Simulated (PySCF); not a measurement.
# C6H5F: runs on many settings, part 2 of 2

PySCF 2.14.0. Atoms count from 0. Earlier steps stand in the parts before.

## 6. Ultraviolet spectrum: HCTH407/6-311G**

What the job is given:

```
{"job": {"kind": "uv", "xc": "HCTH407", "basis": "6-311G**", "nstates": 25, "ntriplets": 0, "tda": true, "scf": {"guess": "random", "aux": "sto-3g", "max_cycle": 77}}, "charge": 0, "multiplicity": 1}
C      1.624207    -0.151393     1.040538
C      0.490922    -0.402400     0.411417
C     -0.392447    -1.559958     0.185678
C     -1.262995    -0.834827    -0.550917
C     -0.475476     0.396611    -0.404547
C     -0.590908     1.645712    -0.819466
F      0.320355     2.589225    -0.517353
H      2.152104    -0.921228     1.577528
H      2.058707     0.833136     1.037135
H     -0.342620    -2.584999     0.498945
H     -2.183400    -1.046241    -1.060620
H     -1.397252     2.035675    -1.424366
```

Method: TDA HCTH407/6-311G**, vertical, gas phase, core orbitals frozen in the response.

Standard output:

```text
start from random orthonormal orbitals
final grid: 105712 points
cycle   1  E = -292.8933030226  dE = -2.776e+02  |g| = 1.526e+01  |ddm| = 2.832e+03
cycle   2  E = -245.9634323431  dE =  4.693e+01  |g| = 1.110e+01  |ddm| = 6.741e+01
cycle   3  E = -256.8835381708  dE = -1.092e+01  |g| = 1.325e+01  |ddm| = 1.321e+02
cycle   4  E = -318.0198343042  dE = -6.114e+01  |g| = 6.478e+00  |ddm| = 1.162e+02
cycle   5  E = -319.0693577323  dE = -1.050e+00  |g| = 6.483e+00  |ddm| = 1.826e+01
cycle   6  E = -327.2433237800  dE = -8.174e+00  |g| = 4.767e+00  |ddm| = 1.891e+01
cycle   7  E = -336.4796495381  dE = -9.236e+00  |g| = 1.772e+00  |ddm| = 1.258e+01
cycle   8  E = -337.3759464370  dE = -8.963e-01  |g| = 4.905e-01  |ddm| = 1.833e+00
cycle   9  E = -337.3786076928  dE = -2.661e-03  |g| = 4.836e-01  |ddm| = 8.094e-01
cycle  10  E = -337.4411022096  dE = -6.249e-02  |g| = 1.802e-01  |ddm| = 4.806e-01
cycle  11  E = -337.4475802824  dE = -6.478e-03  |g| = 9.820e-02  |ddm| = 1.799e-01
cycle  12  E = -337.4494671774  dE = -1.887e-03  |g| = 3.104e-02  |ddm| = 8.562e-02
cycle  13  E = -337.4496940801  dE = -2.269e-04  |g| = 1.501e-02  |ddm| = 3.593e-02
cycle  14  E = -337.4497375162  dE = -4.344e-05  |g| = 8.001e-03  |ddm| = 1.654e-02
cycle  15  E = -337.4497553818  dE = -1.787e-05  |g| = 1.585e-03  |ddm| = 7.241e-03
cycle  16  E = -337.4497559177  dE = -5.359e-07  |g| = 6.257e-04  |ddm| = 1.610e-03
cycle  17  E = -337.4497560112  dE = -9.346e-08  |g| = 1.534e-04  |ddm| = 6.036e-04
cycle  18  E = -337.4497560154  dE = -4.244e-09  |g| = 8.526e-05  |ddm| = 2.547e-04
cycle  19  E = -337.4497560170  dE = -1.547e-09  |g| = 4.866e-05  |ddm| = 1.121e-04
cycle  20  E = -337.4497560176  dE = -6.269e-10  |g| = 6.843e-06  |ddm| = 4.228e-05
converged SCF energy = -337.4497560176

Static polarisability (au): isotropic 58.381, principal 26.086 71.366 77.691

Singlet excitations
state   eV       nm        f      main configurations
  1   4.9760    249.2   0.00176   H-1->L 0.61, H->L+1 0.36
  2   5.1232    242.0   0.06301   H->L 0.74, H-1->L+1 0.19
  3   7.0010    177.1   0.62051   H->L+1 0.45, H-1->L 0.28, H-1->L+1 0.10
  4   7.1197    174.1   0.00069   H->L+2 0.94
  5   7.1682    173.0   0.70259   H-1->L+1 0.65, H->L 0.13, H->L+1 0.09
  6   7.6164    162.8   0.00038   H-1->L+2 0.90
  7   7.8893    157.2   0.00013   H->L+3 0.90
  8   8.1314    152.5   0.00001   H-2->L 0.99
  9   8.3845    147.9   0.00028   H->L+4 0.48, H-1->L+3 0.44
 10   8.4656    146.5   0.00003   H->L+4 0.49, H-1->L+3 0.49
 11   8.7703    141.4   0.00000   H-4->L 0.94
 12   8.7827    141.2   0.11750   H-3->L 0.66, H->L+6 0.29
 13   8.8833    139.6   0.00002   H-2->L+1 0.97
 14   9.0110    137.6   0.00011   H-1->L+4 0.77, H->L+5 0.21
 15   9.0865    136.4   0.00142   H->L+5 0.73, H-1->L+4 0.19
 16   9.3032    133.3   0.00024   H->L+7 0.97
 17   9.3251    133.0   0.01585   H-3->L+1 0.73, H-1->L+6 0.24
 18   9.5044    130.4   0.00036   H-4->L+1 0.73, H-1->L+5 0.21
 19   9.5892    129.3   0.00150   H-1->L+5 0.64, H-6->L 0.24, H-4->L+1 0.10
 20   9.7221    127.5   0.00247   H-6->L 0.68, H-4->L+1 0.12, H-1->L+5 0.12
 21   9.7642    127.0   0.00157   H-5->L 0.60, H->L+6 0.27
 22   9.8588    125.8   0.00013   H-1->L+7 0.92
 23   9.9723    124.3   0.00081   H->L+8 0.90
 24  10.2792    120.6   0.00538   H->L+6 0.29, H-5->L 0.24, H-5->L+1 0.15
 25  10.3474    119.8   0.00014   H-7->L 0.91
```

Run time: 38 s. Hardware: 1 thread of Intel Xeon Platinum 8488C, shared host.

It converged, yet the result is unsound: the fitting basis sto-3g is not made for Coulomb and exchange fitting here. Its HOMO lies at -4.76 eV, against -6.76 eV in step 3 (PBE0/def2-SVPD), a different level, so the two don't compare directly.

## 7. Side by side: electronic excitations

Excitations and ground-state properties, with basis size and wall time:

```csv
run,lowest singlet (eV),brightest (eV),f,gap (eV),α (Å³),μ (D),functions,time
PBE0/def2-SVPD,4.76,6.46,0.547,5.69,10.91,1.89,183,41 s
LDA/pcSseg-0,4.30,7.27,0.735,3.77,8.83,1.61,73,6.8 s
```

## 8. Summary of results

This closing draws on all 2 parts.

```
                                                                  quantity                                            value
                                    ¹³C shifts against TMS (PBE0/pcSseg-1)     151.4, 149.8, 148.2, 145.5, 132.7, 107.0 ppm
                                     ¹H shifts against TMS (PBE0/pcSseg-1)                 6.94, 6.82, 6.81, 5.40, 5.21 ppm
                                  ¹⁹F shifts against CFCl3 (PBE0/pcSseg-1)                                       -146.5 ppm
potential on the surface of density 0.002 e/bohr³, 1st and 99th percentile                               -0.81 V and 1.20 V
                                           lowest singlet (PBE0/def2-SVPD)                      4.76 eV (261 nm), f = 0.036
                                  brightest single state of those computed                      state 4, 6.46 eV, f = 0.547
                                                            lowest triplet                                          3.02 eV
                            largest coupling of the table (mPW1PW91/3-21G)                         ¹J(C,F) C5–F6, -275.0 Hz
                                               range of the lowest singlet                                  4.30 to 4.76 eV
                                             property runs in this session  5, of which 0 failed and 1 gave unsound results
```

**Reading.** Single values in the summary come from the first sound run of each kind (PBE0/pcSseg-1; PBE0/def2-SVPD; mPW1PW91/3-21G), which need not be the best level. At PBE0/pcSseg-1: The widest tensor belongs to C3: span 219 ppm, with a paramagnetic part of -211 ppm. By nearest atom (PBE0/pcSseg-1), the HOMO sits on C2, C5 about 21 % each; C3, C4 about 16 % each and the LUMO on C2, C3 about 26 % each; C0 10 %. The lowest singlet, at 4.76 eV, is HOMO→LUMO 0.71, HOMO→LUMO+1 0.14 and is weak; of the 6 states computed, the strongest absorption comes from state 4 at 6.46 eV. The lowest triplet lies 1.74 eV below the lowest singlet (triplets in Tamm-Dancoff, singlets in full TDDFT). The basis of mPW1PW91/3-21G has no polarisation functions, so its couplings are far from converged. Of the pairs tabulated at mPW1PW91/3-21G, C5–F6 couples most strongly (-275.0 Hz; Fermi contact -262.7 Hz). The lowest singlet runs from 4.30 eV (LDA/pcSseg-0) to 4.76 eV (PBE0/def2-SVPD), while the orbital gap spans 3.77 to 5.69 eV. Some runs use the Tamm-Dancoff approximation and others full TDDFT, which shifts states apart from functional and basis. The lowest state need not be the same one in every run. The runs solved for a few states only, so the brightest column depends on that window. Couplings from bases without tight functions are rough.
